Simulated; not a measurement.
# CH4O: the cost of one run

Computed with an electronic-structure code, Gaussian basis. Level: PBE0-D4/def2-TZVP structures, single points in def2-TZVPP, no counterpoise correction.

Levels: SPW92, PBE-D4, BLYP-D4, r2SCAN-D4, B97M-V, PBE0-D4, B3LYP-D4, r2SCAN0-D4, BHLYP-D4, CAM-B3LYP-D4, wB97X-V, wB97M-V, B2PLYP, PBE-QIDH, RPA on PBE, Hartree-Fock, MP2, CCSD, CCSD(T).

Correlated methods freeze the cores. Filled d shells of the heavier atoms are correlated. Core potentials replace the inner electrons past krypton, and spin-orbit coupling is left out. Orbitals are unrestricted. B3LYP uses VWN-RPA correlation. B2PLYP carries no dispersion term here.

**1. Where the work starts**

The complex: 22 atoms, charge 0, spin multiplicity 2.

Atoms are counted from 1 here; the program's logs count them from 0.

Bond lengths: H1–O7 0.968 Å, C2–Sn3 2.130 Å, C2–H9 1.088 Å, C2–H10 1.088 Å, Sn3–C4 2.150 Å, Sn3–C5 2.139 Å, Sn3–C6 2.141 Å, C4–H11 1.091 Å, C4–H12 1.091 Å, C4–H13 1.091 Å, C5–H14 1.091 Å, C5–H15 1.090 Å, C5–H16 1.091 Å, C6–H17 1.091 Å, C6–H18 1.091 Å, C6–H19 1.090 Å, O7–C8 1.408 Å, C8–H20 1.091 Å and more. Angles: Sn3–C2–H9 122.7°, Sn3–C2–H10 122.7°, H9–C2–H10 113.9°, C2–Sn3–C4 107.8°, C2–Sn3–C5 108.6°, C2–Sn3–C6 108.6°, C4–Sn3–C5 110.3°, C4–Sn3–C6 109.9°, C5–Sn3–C6 111.6°, Sn3–C4–H11 110.2°, Sn3–C4–H12 109.8°, Sn3–C4–H13 110.3°, H11–C4–H12 108.8°, H11–C4–H13 108.8°, H12–C4–H13 108.8°, Sn3–C5–H14 110.4°, Sn3–C5–H15 109.1°, Sn3–C5–H16 110.2° and more.

Coordinates:

```
H     0.4328   -1.2814    1.5243
C    -0.6924   -1.7008   -0.3114
Sn   -0.7282    0.4002   -0.6608
C    -1.9364    0.7574   -2.4034
C    -1.5889    1.3597    1.0468
C     1.2753    1.0684   -1.0123
O     1.0408   -0.8321    2.1285
C     2.3321   -1.3515    1.9184
H    -1.5026   -2.2279    0.1878
H     0.0587   -2.3564   -0.7466
H    -2.9497    0.3877   -2.2422
H    -1.9809    1.8280   -2.6093
H    -1.5103    0.2496   -3.2694
H    -2.5920    0.9744    1.2346
H    -0.9614    1.1679    1.9176
H    -1.6535    2.4362    0.8823
H     1.7685    0.4306   -1.7473
H     1.2711    2.0925   -1.3881
H     1.8351    1.0367   -0.0775
H     3.0116   -0.8089    2.5772
H     2.6747   -1.2121    0.8852
H     2.3956   -2.4184    2.1655
```

Its parts: CH4O holds atoms 1, 7, 8, 20, 21, 22; C4H11Sn radical holds atoms 2, 3, 4, 5, 6, 9, 10, 11, 12, 13, 14, 15, 16, 17, 18, 19. Each part counts its atoms afresh in its own runs.

**2. Relaxing CH4O alone**

The input, relax-a/in.yaml:

```yaml
crystal:
  periodic: [false, false, false]
  atoms:
    - {symbol: H, position_ang: [0.432819, -1.281351, 1.524321]}
    - {symbol: O, position_ang: [1.040775, -0.832125, 2.128489]}
    - {symbol: C, position_ang: [2.332079, -1.351466, 1.918445]}
    - {symbol: H, position_ang: [3.011551, -0.808941, 2.577213]}
    - {symbol: H, position_ang: [2.674715, -1.212148, 0.885243]}
    - {symbol: H, position_ang: [2.395614, -2.418354, 2.165532]}
basis:
  gaussian: {orbitals: def2-TZVP}
hamiltonian: {xc: pbe0, dispersion: d4}
relax: {f_tol: 0.005, max_steps: 200}
```

On the command line:

```console
> dft run in.yaml --threads 11 --pin off --events-out ev --progress --plain --max-ram 174080MiB --backend cpu
```

**Question.** How long does this run take on 11 threads of AMD EPYC 7R13, shared host?

About 1.4 s.
